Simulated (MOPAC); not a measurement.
**C2H7FO2Si (SMILES CO[SiH](F)OC): PM6-DH+**

Aim: the adiabatic ionisation energy of C2H7FO2Si at PM6-DH+, from 2 runs. 

Program for the calculation: MOPAC 23.2.5.

14 further runs of the same task are left out: 1 that didn't finish, 13 set aside as unsound or not needed.

**1. Starting point**

The species is C2H7FO2Si (13 atoms), meant as a singlet with charge 0. SMILES: `CO[SiH](F)OC`. All atoms were displaced at random from a relaxed shape. The run starts from this shape.

Bond lengths: C1–O2 1.398 Å, O2–Si3 1.631 Å, Si3–F4 1.587 Å, Si3–O5 1.594 Å, O5–C6 1.421 Å, C1–H7 1.086 Å, C1–H8 1.089 Å, C1–H9 1.098 Å, Si3–H10 1.478 Å, C6–H11 1.085 Å, C6–H12 1.118 Å, C6–H13 1.097 Å. Some angles: C1–O2–Si3 126.8°, O2–Si3–F4 107.5°, O2–Si3–O5 110.3°, F4–Si3–O5 112.0°, Si3–O5–C6 125.4°, O2–C1–H7 109.6°, O2–C1–H8 111.9°, O2–C1–H9 109.2°, O2–Si3–H10 111.9°, F4–Si3–H10 106.6°.

**2. A geometry optimisation at PM6-DH+**

Contents of run.mop:

```
DISP SINGLET PRECISE CYCLES=300 GRADIENTS GNORM=0.01 EF PM6-DH+ THREADS=1 AUX(PRECISION=6)
C2H7FO2Si

C      0.285497 +1    -2.149145 +1     0.689942 +1
O      0.488215 +1    -0.792806 +1     0.420330 +1
Si     0.195916 +1    -0.020807 +1    -0.986572 +1
F     -1.236057 +1    -0.480032 +1    -1.494353 +1
O      0.277841 +1     1.557219 +1    -0.778201 +1
C     -0.369022 +1     2.285441 +1     0.255862 +1
H      0.996983 +1    -2.742808 +1     0.124213 +1
H     -0.731748 +1    -2.461553 +1     0.460543 +1
H      0.468219 +1    -2.336266 +1     1.756603 +1
H      1.160803 +1    -0.405774 +1    -2.038540 +1
H     -1.440083 +1     2.337657 +1     0.088810 +1
H      0.048901 +1     3.322299 +1     0.249382 +1
H     -0.159594 +1     1.848401 +1     1.239506 +1
```

On the command line:

```
$ mopac run.mop
```

run.out:

```text
MOPAC v23.2.5
PM6-DH+ CALCULATION RESULTS
[...]
 *  GNORM      - EXIT WHEN GRADIENT NORM DROPS BELOW 0.010
[...]
           Empirical Formula: C2 H7 O2 Si F  =    13 atoms
      MOLECULAR POINT GROUP   :   C1
[...]
          *                 WARNING                   *
          *                                           *
[...]
          *              END OF WARNING               *
          *                                           *
[...]
 CYCLE:     1 TIME:   0.004 TIME LEFT:  2.00D  GRAD.:    77.430 HEAT: -230.1303
[...]
 CYCLE:    76 TIME:   0.004 TIME LEFT:  2.00D  GRAD.:     0.009 HEAT: -249.1202
[...]
     SCF FIELD WAS ACHIEVED
[...]
                              SUM =       -249.12024 KCAL/MOL = FINAL HEAT OF FORMATION
          TOTAL ENERGY            =      -1472.07197 EV
          ELECTRONIC ENERGY       =      -4635.16323 EV
          CORE-CORE REPULSION     =       3163.09126 EV
          COSMO AREA              =        143.75 SQUARE ANGSTROMS
          COSMO VOLUME            =        129.69 CUBIC ANGSTROMS
          GRADIENT NORM           =          0.00908          =       0.00252 PER ATOM
          IONIZATION POTENTIAL    =         11.595416 EV
          HOMO LUMO ENERGIES (EV) =        -11.595  0.878
          NO. OF FILLED LEVELS    =         19
          MOLECULAR WEIGHT        =        110.1600         POINT GROUP:  Cs
[...]
              NET ATOMIC CHARGES AND DIPOLE CONTRIBUTIONS
  ATOM NO.   TYPE          CHARGE      No. of ELECS.   s-Pop       p-Pop       d-Pop
    1          C          -0.100228        4.1002     1.09781     3.00241
    2          O          -0.356248        6.3562     1.59423     4.76201
    3         Si           0.255046        3.7450     0.95505     1.18662     1.60328
    4          F          -0.278676        7.2787     1.92950     5.34917
    5          O          -0.356240        6.3562     1.59424     4.76200
    6          C          -0.100219        4.1002     1.09782     3.00240
    7          H           0.145896        0.8541     0.85410
    8          H           0.142965        0.8570     0.85704
    9          H           0.137748        0.8623     0.86225
   10          H           0.083352        0.9166     0.91665
   11          H           0.143249        0.8568     0.85675
   12          H           0.145742        0.8543     0.85426
[...]
 DIPOLE           X         Y         Z       TOTAL
 POINT-CHG.     1.541     0.715     3.851     4.209
 HYBRID        -1.077    -0.146     0.159     1.099
 SUM            0.463     0.570     4.010     4.076
[...]
 * JOB ENDED NORMALLY *
[...]
```

Wall time 0.34 s (1 thread of Arm Neoverse V1, shared host).

Steps, from the record of the run:

| step | energy from the first frame kept (eV) | largest force (eV/Å) |
| --- | --- | --- |
| 0 | 0.0000 | 2.0671 |
| 4 | -0.1924 | 0.8526 |
| 8 | -0.4023 | 0.6276 |
| 12 | -0.7041 | 0.7350 |
| 16 | -0.7835 | 0.2464 |
| 20 | -0.7999 | 0.1528 |
| 24 | -0.8177 | 0.1700 |
| 28 | -0.8227 | 0.0301 |
| 32 | -0.8230 | 0.0092 |
| 36 | -0.8231 | 0.0148 |
| 40 | -0.8233 | 0.0074 |
| 44 | -0.8234 | 0.0036 |
| 48 | -0.8234 | 0.0040 |
| 52 | -0.8234 | 0.0010 |
| 56 | -0.8234 | 0.0005 |
| 60 | -0.8234 | 0.0009 |
| 64 | -0.8234 | 0.0022 |
| 68 | -0.8234 | 0.0328 |
| 72 | -0.8235 | 0.0007 |
| 75 | -0.8235 | 0.0002 |

After the run. Bond lengths: C1–O2 1.404 Å, O2–Si3 1.531 Å, Si3–F4 1.570 Å, Si3–O5 1.531 Å, O5–C6 1.404 Å, C1–H7 1.100 Å, C1–H8 1.100 Å, C1–H9 1.099 Å, Si3–H10 1.413 Å, C6–H11 1.100 Å, C6–H12 1.100 Å, C6–H13 1.099 Å. Some angles: C1–O2–Si3 169.1°, O2–Si3–F4 108.2°, O2–Si3–O5 122.0°, F4–Si3–O5 108.2°, Si3–O5–C6 169.1°, O2–C1–H7 106.8°, O2–C1–H8 107.9°, O2–C1–H9 108.0°, O2–Si3–H10 104.7°, F4–Si3–H10 108.3°.

**3. The doublet cation: a structure relaxation at PM6-DH+**

Contents of run.mop:

```
PM6-DH+ DISP DOUBLET CHARGE=1 UHF CYCLES=300 GNORM=0.05 THREADS=1 AUX(PRECISION=6)
PM6-DH+ optimise

C 0.413729 1 -2.283812 1 0.884133 1
O 0.390990 1 -1.246915 1 -0.062283 1
Si 0.123644 1 -0.034710 1 -0.958082 1
F -1.147740 1 -0.337444 1 -1.828212 1
O -0.011048 1 1.379904 1 -0.388792 1
C -0.330300 1 2.572448 1 0.280015 1
H 1.190537 1 -2.992490 1 0.560369 1
H -0.578291 1 -2.758561 1 0.890490 1
H 0.656404 1 -1.845253 1 1.862001 1
H 1.243593 1 0.029922 1 -1.817226 1
H -1.403565 1 2.764258 1 0.135102 1
H 0.279791 1 3.365948 1 -0.176652 1
H -0.084893 1 2.442302 1 1.343130 1
```

On the command line:

```
$ mopac run.mop
```

run.out:

```text
MOPAC v23.2.5
PM6-DH+ CALCULATION RESULTS
[...]
 *  GNORM      - EXIT WHEN GRADIENT NORM DROPS BELOW 0.050
[...]
           Empirical Formula: C2 H7 O2 Si F  =    13 atoms
      MOLECULAR POINT GROUP   :   Cs
[...]
          *                 WARNING                   *
          *                                           *
[...]
          *              END OF WARNING               *
          *                                           *
[...]
 CYCLE:     1 TIME:   0.027 TIME LEFT:  2.00D  GRAD.:   186.641 HEAT:  10.60998
[...]
 CYCLE:   103 TIME:   0.004 TIME LEFT:  2.00D  GRAD.:     0.046 HEAT: -16.44508
[...]
     SCF FIELD WAS ACHIEVED
[...]
                              SUM =        -16.44509 KCAL/MOL = FINAL HEAT OF FORMATION
          TOTAL ENERGY            =      -1461.97984 EV
          ELECTRONIC ENERGY       =      -4615.59796 EV
          CORE-CORE REPULSION     =       3153.61812 EV
          COSMO AREA              =        143.01 SQUARE ANGSTROMS
          COSMO VOLUME            =        132.07 CUBIC ANGSTROMS
          GRADIENT NORM           =          0.04630          =       0.01284 PER ATOM
          IONIZATION POTENTIAL    =         16.330631 EV
          ALPHA SOMO LUMO (EV)    =        -16.455 -4.882
          BETA  SOMO LUMO (EV)    =        -16.331 -8.281
          NO. OF ALPHA ELECTRONS  =         19
          NO. OF BETA  ELECTRONS  =         18
          MOLECULAR WEIGHT        =        110.1600         POINT GROUP:  C1
[...]
              NET ATOMIC CHARGES AND DIPOLE CONTRIBUTIONS
  ATOM NO.   TYPE          CHARGE      No. of ELECS.   s-Pop       p-Pop       d-Pop
    1          C          -0.245704        4.2457     1.12309     3.12261
    2          O          -0.053444        6.0534     1.80463     4.24881
    3         Si           0.715695        3.2843     0.97403     1.06976     1.24052
    4          F          -0.267265        7.2673     1.92621     5.34105
    5          O          -0.364871        6.3649     1.59893     4.76594
    6          C          -0.111817        4.1118     1.11319     2.99862
    7          H           0.284406        0.7156     0.71559
    8          H           0.204907        0.7951     0.79509
    9          H           0.267848        0.7322     0.73215
   10          H           0.068754        0.9312     0.93125
   11          H           0.167456        0.8325     0.83254
   12          H           0.175169        0.8248     0.82483
[...]
 DIPOLE           X         Y         Z       TOTAL
 POINT-CHG.     1.861    -1.709     4.599     5.247
 HYBRID        -0.638    -0.764     0.176     1.011
 SUM            1.222    -2.473     4.775     5.515
[...]
                    (S**2)  =    0.762905
[...]
 * JOB ENDED NORMALLY *
[...]
```

Run time: 0.58 s. Hardware: 1 thread of Arm Neoverse V1, shared host.

Steps, from the record of the run:

| step | energy from the first frame kept (eV) | largest force (eV/Å) |
| --- | --- | --- |
| 0 | 0.0000 | 5.3443 |
| 5 | -0.8902 | 0.4424 |
| 10 | -0.9652 | 0.3160 |
| 15 | -1.0645 | 0.2186 |
| 20 | -1.1248 | 0.1769 |
| 25 | -1.1517 | 0.0815 |
| 30 | -1.1551 | 0.0453 |
| 35 | -1.1577 | 0.0601 |
| 40 | -1.1592 | 0.0226 |
| 45 | -1.1614 | 0.0628 |
| 50 | -1.1645 | 0.0569 |
| 55 | -1.1678 | 0.0745 |
| 60 | -1.1701 | 0.0465 |
| 65 | -1.1713 | 0.0503 |
| 70 | -1.1719 | 0.0221 |
| 75 | -1.1726 | 0.0357 |
| 80 | -1.1730 | 0.0101 |
| 85 | -1.1731 | 0.0088 |
| 90 | -1.1731 | 0.0041 |
| 95 | -1.1732 | 0.0061 |
| 100 | -1.1732 | 0.0013 |
| 102 | -1.1732 | 0.0010 |

After the run. Bond lengths: C1–O2 1.349 Å, O2–Si3 1.859 Å, Si3–F4 1.551 Å, Si3–O5 1.519 Å, O5–C6 1.423 Å, C1–H7 1.149 Å, C1–H8 1.102 Å, C1–H9 1.139 Å, Si3–H10 1.414 Å, C6–H11 1.101 Å, C6–H12 1.103 Å, C6–H13 1.099 Å. Some angles: C1–O2–Si3 127.4°, O2–Si3–F4 99.6°, O2–Si3–O5 112.0°, F4–Si3–O5 118.3°, Si3–O5–C6 171.7°, O2–C1–H7 105.4°, O2–C1–H8 118.2°, O2–C1–H9 106.8°, O2–Si3–H10 101.8°, F4–Si3–H10 113.0°.

**4. What came out**

At PM6-DH+:

```
                                                               quantity            value
                                run 1, PM6-DH+: total energy at the end     -54.09765 Eh
                                          run 1, PM6-DH+: dipole moment           4.08 D
                                            run 1, PM6-DH+: HOMO energy        -11.60 eV
                                            run 1, PM6-DH+: LUMO energy          0.88 eV
                                          run 1, PM6-DH+: HOMO–LUMO gap         12.47 eV
                                      run 1, PM6-DH+: dispersion energy     -2.35 kJ/mol
                                      run 1, PM6-DH+: heat of formation  -249.1 kcal/mol
                                doublet cation: total energy at the end     -53.72677 Eh
                             doublet cation: HOMO energy (over α and β)        -16.33 eV
                             doublet cation: LUMO energy (over α and β)         -8.28 eV
                                      doublet cation: dispersion energy     -2.58 kJ/mol
                                      doublet cation: heat of formation   -16.4 kcal/mol
                                                   doublet cation: ⟨S²⟩            0.763
adiabatic ionisation energy (to the doublet cation, no zero-point term)        10.090 eV
```

In words: The adiabatic ionisation energy (to the doublet cation, no zero-point term) is 10.09 eV (233 kcal/mol). The optimisation (run 1, PM6-DH+) took 75 steps and changed the energy by -0.823 eV. The optimisation (doublet cation) took 102 steps and changed the energy by -1.173 eV.
